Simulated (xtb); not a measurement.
# ZnH (SMILES [ZnH]) at GFN0-xTB

What is the vertical doublet–quartet gap of ZnH at GFN0-xTB? 

Program for the calculation: xtb 6.7.1 later snapshot.

10 further runs of the same task are left out: 10 set aside as unsound or not needed.

## 1. The structure to begin with

ZnH: 2 atoms, total charge 0, spin state doublet. SMILES: `[ZnH]`. The shape comes from GFN2-xTB, which is rough for such elements, and wasn't checked as a minimum.

Bond lengths: Zn1–H2 1.704 Å.

## 2. Energy and forces at GFN0-xTB

Input file coord:

```
$coord angs
     0.7252100    -0.2618500     0.3628300  Zn
    -0.7252100     0.2618500    -0.3628300  H
$end
```

Started as:

```console
$ xtb coord --gfn 0 -c 0 -u 1 --grad > out.txt
```

The program printed:

```text
* xtb version 6.7.1
[...]
          :  # basis functions                   6          :
[...]
          :  # electrons                         3          :
[...]
 Zeroth order Hamiltonian       ...        0 min,  0.000 sec ( 27.225%)
[...]
         ::                     SUMMARY                     ::
         :::::::::::::::::::::::::::::::::::::::::::::::::::::
         :: total energy              -1.385295358075 Eh    ::
         :: gradient norm              0.000330268092 Eh/a0 ::
         :: HOMO-LUMO gap              6.679280800881 eV    ::
         ::.................................................::
         :: H0 energy                 -1.353021515111 Eh    ::
         :: repulsion energy           0.001068278771 Eh    ::
         :: electrostat energy        -0.033168741261 Eh    ::
         :: -> Gsolv                   0.000000000000 Eh    ::
         ::    -> Gsasa                0.000000000000 Eh    ::
         ::    -> Gshift               0.000000000000 Eh    ::
         :: dispersion energy         -0.000173380473 Eh    ::
         :: short-range corr.          0.000000000000 Eh    ::
         :: add. restraining           0.000000000000 Eh    ::
         :: total charge              -0.000000000000 e     ::
         :::::::::::::::::::::::::::::::::::::::::::::::::::::
[...]
         2        1.0000           -0.3520848              -9.5807 (HOMO)
         3                         -0.1066258              -2.9014 (LUMO)
[...]
     #   Z          covCN         q      C6AA      α(0)
     1  30          0.757    -0.192   332.713    43.641
     2   1          0.757     0.192     1.180     1.713
[...]
     #   Z sym  total        # sym  WBO       # sym  WBO       # sym  WBO
 ---------------------------------------------------------------------------
     1  30      0.830 --     2      0.830
     2   1      0.830 --     1      0.830
 ---------------------------------------------------------------------------
[...]
          | TOTAL ENERGY               -1.385295358075 Eh   |
          | GRADIENT NORM               0.000330268092 Eh/α |
          | HOMO-LUMO GAP               6.679280800881 eV   |
           -------------------------------------------------
[...]
```

Standard error:

```text
normal termination of xtb
```

It took 0.017 s on 1 thread of Arm Neoverse V2, shared host.

## 3. The quartet

Input file start.xyz:

```xyz
2
start
Zn     0.72521    -0.26185     0.36283
H     -0.72521     0.26185    -0.36283
```

Started as:

```console
$ xtb start.xyz --grad -u 3 --gfn 0 | tee start.out
```

The program printed:

```text
* xtb version 6.7.1
[...]
          :  # basis functions                   6          :
[...]
          :  # electrons                         3          :
[...]
 Zeroth order Hamiltonian       ...        0 min,  0.000 sec ( 25.637%)
[...]
         ::                     SUMMARY                     ::
         :::::::::::::::::::::::::::::::::::::::::::::::::::::
         :: total energy              -0.992770393994 Eh    ::
         :: gradient norm              0.025010059592 Eh/a0 ::
         :: HOMO-LUMO gap              0.000000000000 eV    ::
         ::.................................................::
         :: H0 energy                 -0.960496551030 Eh    ::
         :: repulsion energy           0.001068278771 Eh    ::
         :: electrostat energy        -0.033168741261 Eh    ::
         :: -> Gsolv                   0.000000000000 Eh    ::
         ::    -> Gsasa                0.000000000000 Eh    ::
         ::    -> Gshift               0.000000000000 Eh    ::
         :: dispersion energy         -0.000173380473 Eh    ::
         :: short-range corr.          0.000000000000 Eh    ::
         :: add. restraining           0.000000000000 Eh    ::
         :: total charge              -0.000000000000 e     ::
         :::::::::::::::::::::::::::::::::::::::::::::::::::::
[...]
         3        0.4997           -0.1066258              -2.9014 (HOMO)
         4        0.4997           -0.1066258              -2.9014 (LUMO)
[...]
     #   Z          covCN         q      C6AA      α(0)
     1  30          0.757    -0.192   332.713    43.641
     2   1          0.757     0.192     1.180     1.713
[...]
     #   Z sym  total        # sym  WBO       # sym  WBO       # sym  WBO
 ---------------------------------------------------------------------------
     1  30      0.376 --     2      0.376
     2   1      0.376 --     1      0.376
 ---------------------------------------------------------------------------
[...]
          | TOTAL ENERGY               -0.992770393994 Eh   |
          | GRADIENT NORM               0.025010059592 Eh/α |
          | HOMO-LUMO GAP               0.000000000000 eV   |
           -------------------------------------------------
[...]
```

Standard error:

```text
normal termination of xtb
```

Run time: 0.017 s. Hardware: 1 thread of Arm Neoverse V2, shared host.

## 4. What came out

Level: GFN0-xTB.

| quantity | value |
| --- | --- |
| doublet: total energy | -1.38530 Eh |
| doublet: dipole moment | 3.74 D |
| doublet: HOMO energy (partly filled) | -9.58 eV |
| doublet: LUMO energy | -2.90 eV |
| doublet: dispersion energy | -0.46 kJ/mol |
| doublet: largest force on an atom | 0.012 eV/Å |
| doublet: mean polarisability (D4 model) | 45.4 bohr³ |
| quartet: total energy | -0.99277 Eh |
| quartet: dipole moment | 3.28 D |
| quartet: HOMO energy (partly filled) | -2.90 eV |
| quartet: LUMO energy | -2.90 eV |
| quartet: dispersion energy | -0.46 kJ/mol |
| quartet: largest force on an atom | 0.909 eV/Å |
| quartet: mean polarisability (D4 model) | 45.4 bohr³ |
| vertical energy of the quartet above the doublet | 10.681 eV |

In words: The method runs without spin polarisation, so open shells lack the exchange term that lowers high spin: such gaps come out too high and can have the wrong sign. At this shape the quartet lies 10.68 eV (1031 kJ/mol) above the doublet.
